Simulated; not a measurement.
**PbSe2 (CdCl2 (3R octahedral) bulk): maximally localised Wannier functions**

Aim: build maximally localised Wannier functions for PbSe2 (CdCl2 (3R octahedral) bulk) from several sets of trial orbitals, and check spreads and centres, and how well the models interpolate the bands. The runs, in order: PBE, anion s p, 6×6×6; PBE, anion s p, 4×4×4; PBE, anion p, 6×6×6; PBE, all s p, disentangled, 6×6×6; PBE, cation s and anion p, disentangled, 6×6×6; r2SCAN, anion s p, 6×6×6; r2SCAN, cation s and anion p, disentangled, 6×6×6; r2SCAN, all s p, disentangled, 6×6×6 (level, trial orbitals, Wannier mesh).

Computed with an electronic-structure code (plane waves, PAW, unless a step's input says otherwise).

1 further run of the same task is left out (it didn't finish).

### 1 The system as given

The structure is trigonal, space group R-3m (No. 166). The conventional cell has a = 4.030 Å, b = 4.030 Å, c = 17.141 Å, α = 90.00°, β = 90.00°, γ = 120.00°. Pb (site symmetry -3m) has 6 Se at 2.86 Å as nearest neighbours. Around Se (site symmetry 3m) lie 3 Pb at 2.86 Å.

Structure file:

```xyz
3
Lattice="2.0150 1.1634 5.7137 -2.0150 1.1634 5.7137 0.0000 -2.3268 5.7137" Properties=species:S:1:pos:R:3 pbc="T T T"
Pb    0.0000    0.0000    0.0000
Se    0.0000    0.0000    4.0500
Se    0.0000    0.0000   13.0911
```

The cell was relaxed beforehand with r2SCAN+rVV10; those runs aren't shown. No run includes spin-orbit coupling, which matters for Pb.

### 2 PBE, anion s p, 6×6×6

input.yaml reads:

```yaml
crystal:
  lattice:
    - [2.0150468107, 1.1633878186, 5.7137171184]
    - [-2.0150468107, 1.1633878186, 5.7137171184]
    - [0.0, -2.3267756372, 5.7137171184]
  atoms:
    - { symbol: Pb, position: [0.0, 0.0, 0.0] }
    - { symbol: Se, position: [0.2362761246, 0.2362761246, 0.2362761246] }
    - { symbol: Se, position: [0.7637238754, 0.7637238754, 0.7637238754] }
kpoints:
  mp_grid: { grid: [6, 6, 6] }
  band_path:
    path:
      - [[0.0, 0.0, 0.0], [0.5, 0.5, 0.5], [0.8056944625658, 0.1943055374342, 0.5]]
      - [[0.5, -0.1943055374342, 0.1943055374342], [0.5, -1.667176824453e-17, -1.667176824453e-17], [0.0, 0.0, 0.0], [0.3471527687171, -0.3471527687171, -3.386748602659e-17]]
      - [[0.6528472312829, -3.334353648906e-17, 0.3471527687171], [0.5, -3.334353648906e-17, 0.5], [0.0, 0.0, 0.0]]
    npoints: 10
hamiltonian:
  xc: pbe
scf:
  occupations: { method: fermi_dirac, width: 0.02 }
  n_extra_bands: 6
output:
  forces: false
  stress: false
  eigenvalues: true
  wannier:
    kmesh: [6, 6, 6]
    projections: [{ species: Se, l: s, shell: 4 }, { species: Se, l: p, shell: 4 }]
    minimise: true
    write_hr: true
    conv_tol: 1.0e-08
    max_iter: 3000
  write_density: true
  write_potential: true
  elf: true
  volumetric_format: npy
```

Command:

```console
dft run input.yaml --threads 4 --pin off --max-ram 3686MiB --backend cpu --events-out ev --progress --plain --runs-dir out
```

The log of the run:

```text
Warning: RAYON_NUM_THREADS=4 ignored (pool sized by the plan → 4); use --threads N
basis.fft_grid_basis auto: the FFT boxes are laid along the combinations [[1, -1, 0], [0, 1, 0], [0, -1, 1]] of the cell's own vectors, 4.030, 6.169 and 4.030 Å long. The dense box has 27×45×27 points. Along the cell's own vectors, as sized, it would have 45×45×45, 2.78 times as many. Of the 12 symmetry operations that the crystal satisfies within crystal.symmetry.tolerance (time reversal apart; of a slab, those that keep its plane) the dense box along the cell's own vectors carries 12, and the one as laid loses 8 of those. basis.fft_grid_basis: typed keeps the cell's own vectors: state it where this run's energies or levels are differenced outside the engine with another run's, or held beside a run that keeps those vectors. Those combinations have planes normal to reciprocal vector 3, as the cell's own vectors have. Each planar average written beside output.write_density, output.write_potential has a row for each plane of the box: 27. The volumetric files lie along those combinations, not along the cell's own vectors: a cube or XSF file states them, and fields.json those of NumPy files.
scf.n_extra_bands = 6 over 23 filled bands (N_el = 46.0): the run solves 29 bands
Engine: dft, aarch64-unknown-linux-gnu
Pseudopotentials: kind: paw
Pseudopotential: Pb, paw, valence charge 14, recommended cutoff 420 eV (normal), Pb.paw
Pseudopotential: Se, paw, valence charge 16, recommended cutoff 420 eV (normal), Se.paw
Functional definition: PBE
  parameter kappa = 0.804
  parameter beta = 0.06672455060314922
  exchange = pbe_x(kappa = kappa, mu = beta*pi^2/3)
  correlation = pbe_c(beta = beta)
Crystal: 3 atoms, lattice volume = 80.367 Å³
Basis set: ecut = 420 eV, 1585 PW (Γ), FFT grids on a1−a2, a2, −a2+a3
Bands: 29, of which v1, the nominal top of the filled ones, is band 23 counted from 1 (22 counted from 0)
Symmetry: 12 space group operations
Space group: R-3m (ITA 166), of the structure as read, at distance tolerance 4.3e-5 Å
k-points: 32 of 216
Non-local potential: Pb, projectors of the file, l = 0: 2, l = 1: 2, l = 2: 2, l = 3: 2
Non-local potential: Se, projectors of the file, l = 0: 2, l = 1: 2, l = 2: 3, l = 3: 1
PAW form: soft (Blöchl's): semilocal exchange-correlation on the pseudo side does not see the compensation charge
PAW one-centre angular grid: Pb, 590 points (default); XC on 64 Gauss nodes
PAW one-centre angular grid: Se, 590 points (default); XC on 64 Gauss nodes
Initial density: superposition of atomic densities (neutral atoms: chi_scale 0, normalization atom), corrected by the library's trained network
Initial wavefunctions: pseudopotential atomic-orbital guess
Functional: x = pbe(κ = 0.804, μ = 0.2195149727645171), c = pbe(β = 0.06672455060314922)
SCF iter   1: F=—  HF=-22844.669395 eV  |F-HF|=—  |Δ(HF+E_count)|=         —  Δρ=1.70e-3  dr2=3.27e-3  ethr=1.77e-3  ⟨swp⟩=7.0  Hψ=4106  notcnv=0  defer=1
preconditioner: auto → LDOS  [insulator: Δε(μ)=0.057 eV  Ē_g=14.571 eV  σ=0.020 eV  W_gap=0.60  n_scr=22 (ndim 8)  ℏωp=21.1 eV  f_vac=0.044  D(μ)=2.16/eV (n_scr^D=16)  ε∞_Penn≈3.1  β→1.0]
SCF iter   2: F=—  HF=-22844.668492 eV  |F-HF|=—  |Δ(HF+E_count)|=   9.03e-4  Δρ=6.79e-4  dr2=4.25e-4  ethr=7.11e-6  ⟨swp⟩=2.4  Hψ=1997  notcnv=0  defer=46
SCF iter   3: F=—  HF=-22844.668320 eV  |F-HF|=—  |Δ(HF+E_count)|=   1.72e-4  Δρ=2.37e-4  dr2=4.61e-5  ethr=9.24e-7  ⟨swp⟩=2.0  Hψ=1761  notcnv=0  defer=46
SCF iter   4: F=—  HF=-22844.668301 eV  |F-HF|=—  |Δ(HF+E_count)|=   1.93e-5  Δρ=6.61e-5  dr2=2.60e-6  ethr=1.00e-7  ⟨swp⟩=2.0  Hψ=1619  notcnv=0  defer=46
SCF iter   5: F=—  HF=-22844.668301 eV  |F-HF|=—  |Δ(HF+E_count)|=   9.53e-8  Δρ=1.06e-5  dr2=1.31e-7  ethr=5.65e-9  ⟨swp⟩=2.0  Hψ=1269  notcnv=0  defer=46
SCF iter   6: F=-22844.668301 eV  HF=-22844.668301 eV  |F-HF|=4.07e-9  |Δ(HF+E_count)|=   1.10e-9  Δρ=2.21e-6  dr2=4.38e-9  ethr=2.17e-10  ⟨swp⟩=7.5  Hψ=3426  notcnv=0
SCF 1 converged in 6 iterations: F = -22844.668301 eV  dr2 = 4.38e-9
NSCF: frozen V_eff on 73 k-points
NSCF: frozen V_eff on 35 k-points
the Wannier pass solved 35 of the 216 points of its mesh, and has the states at the others by symmetry: states obtained by the crystal's operations at points that were solved too leave a residual of 4.05e-13 eV (read by the count's bands and the next), within 8.33e-6 eV
NSCF: frozen V_eff on 35 k-points
the Wannier pass solved 35 of the 216 points of its mesh, and has the states at the others by symmetry: states obtained by the crystal's operations at points that were solved too leave a residual of 3.65e-13 eV (read by the count's bands and the next), within 8.33e-6 eV
SCF converged after 6 iterations
Free energy (F): -22844.668301 eV
Harris-Foulkes:  -22844.668301 eV  (|F-HF|=4.07e-9)
Internal energy: -22844.665326 eV  (E = F + TS)
E sigma→0 (E₀):  -22844.666813 eV
Entropy (-TS):   -0.002975 eV (-0.992 meV/atom)
Fermi energy:    8.426758 eV
--- Per-component energies (eV) ---
  E_band       = -805.735063
  E_kinetic    = 525.768151
  E_local      = -5905.484358  (includes V_loc(G=0)·N_el)
  E_nonlocal   = -839.355307
  E_hartree    = 2821.752709
  E_xc         = -427.240186
  E_vxc        = -326.508397  (∫ρ·V_xc dr)
  E_paw        = -14232.355167  (= ΣΔE_a)
  E_vpaw       = 96.341592  (= ΣTr[D̂ρ^β])
  E_aug_tail   = -0.001063  (compensation charges beyond the density's cutoff)
  E_ewald      = -4787.750104
  E_smearing   = -0.002975  (= −TS)
  E_closure    = -0.000000  (closes the sum)
  Σ components = -22844.668301   (vs F -22844.668301, Δ=0.00e0)
--- Band table (eV; the first three rows and the last of 32) ---
  k-point 0: bands = ["-38.7477", "-38.7472", "-38.7430", "-38.7430", "-38.7415", "-38.7415", "-38.7254", "-38.7254", "-38.7252", "-38.7252", "-8.1457", "-8.1457", "-8.1021", "-8.0696", "-8.0696", "-5.3847", "-3.4282", "1.1177", "7.5747", "7.5747", "7.7450", "7.7699", "7.7699", "8.1277", "11.3697", "12.4205", "12.4205", "16.2665", "16.5219"]
  k-point 1: bands = ["-38.7476", "-38.7472", "-38.7430", "-38.7429", "-38.7416", "-38.7414", "-38.7254", "-38.7254", "-38.7252", "-38.7251", "-8.1804", "-8.1313", "-8.0916", "-8.0790", "-8.0671", "-5.1404", "-3.3291", "1.1636", "5.7230", "6.3123", "7.2143", "7.5861", "8.3372", "9.3342", "11.9313", "12.4755", "12.9761", "15.9700", "17.0090"]
  k-point 2: bands = ["-38.7475", "-38.7472", "-38.7431", "-38.7428", "-38.7418", "-38.7414", "-38.7255", "-38.7254", "-38.7252", "-38.7249", "-8.2583", "-8.1160", "-8.1036", "-8.0563", "-8.0482", "-4.4613", "-3.2458", "0.9212", "4.7429", "5.1735", "6.6663", "7.2238", "7.3568", "9.2888", "12.2608", "13.7511", "13.8741", "15.4474", "17.1620"]
  k-point 31: bands = ["-38.7477", "-38.7472", "-38.7429", "-38.7429", "-38.7416", "-38.7416", "-38.7254", "-38.7254", "-38.7252", "-38.7252", "-8.1452", "-8.1452", "-8.1008", "-8.0694", "-8.0694", "-4.7595", "-4.4314", "2.0385", "5.9970", "7.1307", "7.1307", "8.2120", "8.2120", "10.2902", "11.1707", "12.7558", "12.7558", "14.8531", "17.1407"]
Wannier search: line search 1 of at most 3000: gauge-dependent spread (as the search counts it) 4.5421188 Å², largest recent change 6.0e-1 Å² and fall left 9.6e-3 Å² against conv_tol 1.0e-8 Å², 0 stops escaped
```

Wall time 7 s (4 threads of Arm Neoverse V1, shared host); peak memory 0.53 GiB.

wannier.win names the bands that the functions span: 16-17, combinations of 18-24 (counted from 1; 23 are filled by count, though the bands overlap). Combinations are drawn from entangled bands, so such a model needn't follow any one band.

The head of wannier.spreads.toml:

```toml
omega_i_ang2 = 14.498164100803876
omega_d_ang2 = 0.012674160989015552
omega_od_ang2 = 1.951675176363207
omega_total_ang2 = 16.462513438156098
least_projectability = 0.8326865199955967
b_vectors_match_mmn = true
n_iter = 29
converged = true
rejected_fitted_steps = 0
```

The functions (centres in Å, on-site energies from the highest level of the last filled band):

| n | x | y | z | spread (Å²) | on-site (eV) | nearest atoms | distance (Å) |
| --- | --- | --- | --- | --- | --- | --- | --- |
| 1 | 0.000 | 0.000 | 3.640 | 2.068 | -5.271 | Se2 | 0.41 |
| 2 | 0.000 | 0.000 | 13.501 | 2.068 | -5.271 | Se3 | 0.41 |
| 3 | -0.521 | 0.301 | 4.415 | 2.054 | -4.826 | Se2 | 0.70 |
| 4 | 0.521 | 0.301 | 4.415 | 2.054 | -4.826 | Se2 | 0.70 |
| 5 | 0.000 | -0.602 | 4.415 | 2.054 | -4.826 | Se2 | 0.70 |
| 6 | 0.521 | -0.301 | 12.727 | 2.054 | -4.826 | Se3 | 0.70 |
| 7 | -0.521 | -0.301 | 12.727 | 2.054 | -4.826 | Se3 | 0.70 |
| 8 | 0.000 | 0.602 | 12.727 | 2.054 | -4.826 | Se3 | 0.70 |

The largest hoppings ⟨m, 0|H|n, R⟩, one of each Hermitian pair (signs follow the phases of the functions):

| m | n | R | distance (Å) | t (eV) |
| --- | --- | --- | --- | --- |
| 2 | 7 | 0 0 0 | 0.98 | 2.567 |
| 2 | 8 | 0 0 0 | 0.98 | -2.567 |
| 1 | 4 | 0 0 0 | 0.98 | -2.567 |
| 1 | 3 | 0 0 0 | 0.98 | -2.567 |
| 1 | 5 | 0 0 0 | 0.98 | 2.567 |
| 2 | 6 | 0 0 0 | 0.98 | 2.567 |
| 7 | 8 | 0 0 0 | 1.04 | 2.416 |
| 4 | 5 | 0 0 0 | 1.04 | 2.416 |

Interpolated bands at the corners of the path, eV from the highest level of the last filled band:

| point | e1 | e2 | e3 | e4 | e5 | e6 | e7 | e8 |
| --- | --- | --- | --- | --- | --- | --- | --- | --- |
| Γ | -14.08 | -12.12 | -5.50 | -1.12 | -1.12 | -0.93 | -0.93 | -0.57 |
| T | -13.46 | -13.13 | -4.19 | -2.70 | -1.56 | -1.56 | -0.48 | -0.48 |
| H_2 | -12.19 | -12.15 | -4.46 | -3.71 | -3.23 | -2.26 | -1.39 | -0.76 |
| H_0 | -12.19 | -12.15 | -4.46 | -3.71 | -3.23 | -2.26 | -1.39 | -0.76 |
| L | -12.36 | -12.32 | -4.33 | -3.15 | -3.01 | -2.26 | -2.24 | -1.64 |
| Γ | -14.08 | -12.12 | -5.50 | -1.12 | -1.12 | -0.93 | -0.93 | -0.57 |
| S_0 | -12.22 | -12.09 | -4.26 | -4.08 | -2.88 | -2.57 | -1.47 | -0.89 |
| S_2 | -12.22 | -12.09 | -4.26 | -4.08 | -2.88 | -2.57 | -1.47 | -0.89 |
| F | -12.65 | -11.90 | -4.96 | -4.77 | -2.97 | -1.89 | -0.36 | -0.11 |
| Γ | -14.08 | -12.12 | -5.50 | -1.12 | -1.12 | -0.93 | -0.93 | -0.57 |

Along the path each interpolated band stays within 0.03, 0.03, 2.81, 0.75, 0.74, 0.89, 1.01, 0.67 eV of the nearest computed level, from the lowest band up.

Misses of an eV or more mean that the model does not follow those bands.

Axes a, b and c in the maps are those of this run's conventional cell (a, b, c = 4.030, 4.030, 17.141 Å).

Density in a lattice plane of the grid's cell (edges 4.03 and 17.14 Å, at 0.000 of the third edge), which holds Pb and Se.

Ten even steps from ' ' (0.01 e/Å³) to '@' (27.32 e/Å³):
```
            
            
            
..          
@@          
            
            
            
            
            
            
            
            
            
@@          
..          
            
            
            
--          
```
Columns run along the first of these edges and rows up along the second, over one cell in 6 and 20 even steps from the bottom left corner. Atoms in the plane (fractional): Pb at (0.00, 0.00), Se at (1.00, 0.24), Se at (1.00, 0.76).

ELF in the same plane.

Ten even steps from ' ' (0.00) to '@' (0.80):
```
======++====
  ..##@@##..
==::::++::::
@@@@==  ==@@
::@@**  **@@
%%##------##
  ..::----..
  ..++##++..
  ..**%%**..
    ......  
  ..**%%**..
  ..++##++..
  ..----::..
%%##------##
::@@**  **@@
@@@@==  ==@@
==::::++::::
  ..##@@##..
======++====
  ----..----
```
Columns run along the first of these edges and rows up along the second, over one cell in 6 and 20 even steps from the bottom left corner. Atoms in the plane (fractional): Pb at (0.00, 0.00), Se at (1.00, 0.24), Se at (1.00, 0.76).

Both are smooth fields of the valence electrons: close to the nuclei they are not physical.

The highest ELF values outside the cores: 0.82 beside Se, off the lines to its neighbours, 0.8 Å from Se; 0.80 in the shell around Se, 0.8 Å from Se.

### 3 PBE, anion s p, 4×4×4

Changes to input.yaml since step 2:

```diff
@@ -27,3 +27,3 @@
   wannier:
-    kmesh: [6, 6, 6]
+    kmesh: [4, 4, 4]
     projections: [{ species: Se, l: s, shell: 4 }, { species: Se, l: p, shell: 4 }]
```

Command:

```console
dft run input.yaml --threads 4 --pin off --max-ram 3686MiB --backend cpu --events-out ev --progress --plain --runs-dir out
```

The log of the run (excerpt; [...] marks lines left out):

```text
Warning: RAYON_NUM_THREADS=4 ignored (pool sized by the plan → 4); use --threads N
[...]
scf.n_extra_bands = 6 over 23 filled bands (N_el = 46.0): the run solves 29 bands
[...]
[... 4 set-up lines as earlier in the session ...]
[...]
Crystal: 3 atoms, lattice volume = 80.367 Å³
Basis set: ecut = 420 eV, 1585 PW (Γ), FFT grids on a1−a2, a2, −a2+a3
[...]
WARN: eigensolver did not converge in 2 slots of this pass, the one above among them; of largest residual over every band (k=15): 1 band(s) unlocked (lowest unlocked band 28, counted from 0; max residual 2.53e-5 eV among the unlocked bands, 2.53e-5 eV over every band); of lowest unlocked [...]
the Wannier pass solved 16 of the 64 points of its mesh, and has the states at the others by symmetry: states obtained by the crystal's operations at points that were solved too leave a residual of 3.28e-13 eV (read by the count's bands and the next), within 8.33e-6 eV
SCF converged after 6 iterations
Free energy (F): -22844.668301 eV
[...]
E sigma→0 (E₀):  -22844.666813 eV
Entropy (-TS):   -0.002975 eV (-0.992 meV/atom)
Fermi energy:    8.426758 eV
[...]
--- Band table (eV; the first three rows and the last of 32) ---
[...]
Wannier search: line search 1 of at most 3000: gauge-dependent spread (as the search counts it) 4.4491050 Å², largest recent change 5.1e-1 Å² and fall left 2.0e-2 Å² against conv_tol 1.0e-8 Å², 0 stops escaped
```

It took 4.3 s on 4 threads of Arm Neoverse V1, shared host; peak memory 0.4 GiB.

The eigensolver's warning concerns residuals under 0.0001 eV, too small to move the results.

wannier.win names the bands that the functions span: 16-17, combinations of 18-24 (counted from 1; 23 are filled by count, though the bands overlap). Combinations are drawn from entangled bands, so such a model needn't follow any one band.

The head of wannier.spreads.toml:

```toml
omega_i_ang2 = 13.037410892161006
omega_d_ang2 = 0.011633432936907885
omega_od_ang2 = 2.0700161464484754
omega_total_ang2 = 15.119060471546389
least_projectability = 0.8265373402973523
b_vectors_match_mmn = true
n_iter = 30
converged = true
rejected_fitted_steps = 1
```

The functions (centres in Å, on-site energies from the highest level of the last filled band):

| n | x | y | z | spread (Å²) | on-site (eV) | nearest atoms | distance (Å) |
| --- | --- | --- | --- | --- | --- | --- | --- |
| 1 | 0.000 | 0.000 | 3.629 | 1.899 | -5.352 | Se2 | 0.42 |
| 2 | 0.000 | 0.000 | 13.512 | 1.899 | -5.352 | Se3 | 0.42 |
| 3 | -0.522 | 0.302 | 4.414 | 1.887 | -4.818 | Se2 | 0.70 |
| 4 | 0.522 | 0.302 | 4.414 | 1.887 | -4.818 | Se2 | 0.70 |
| 5 | 0.000 | -0.603 | 4.414 | 1.887 | -4.818 | Se2 | 0.70 |
| 6 | -0.522 | -0.302 | 12.728 | 1.887 | -4.818 | Se3 | 0.70 |
| 7 | 0.522 | -0.302 | 12.728 | 1.887 | -4.818 | Se3 | 0.70 |
| 8 | 0.000 | 0.603 | 12.728 | 1.887 | -4.818 | Se3 | 0.70 |

Along the path each interpolated band stays within 0.01, 0.01, 2.52, 0.64, 0.79, 0.66, 1.05, 0.46 eV of the nearest computed level, from the lowest band up.

Misses of an eV or more mean that the model does not follow those bands.

[end of part 1 of 4]
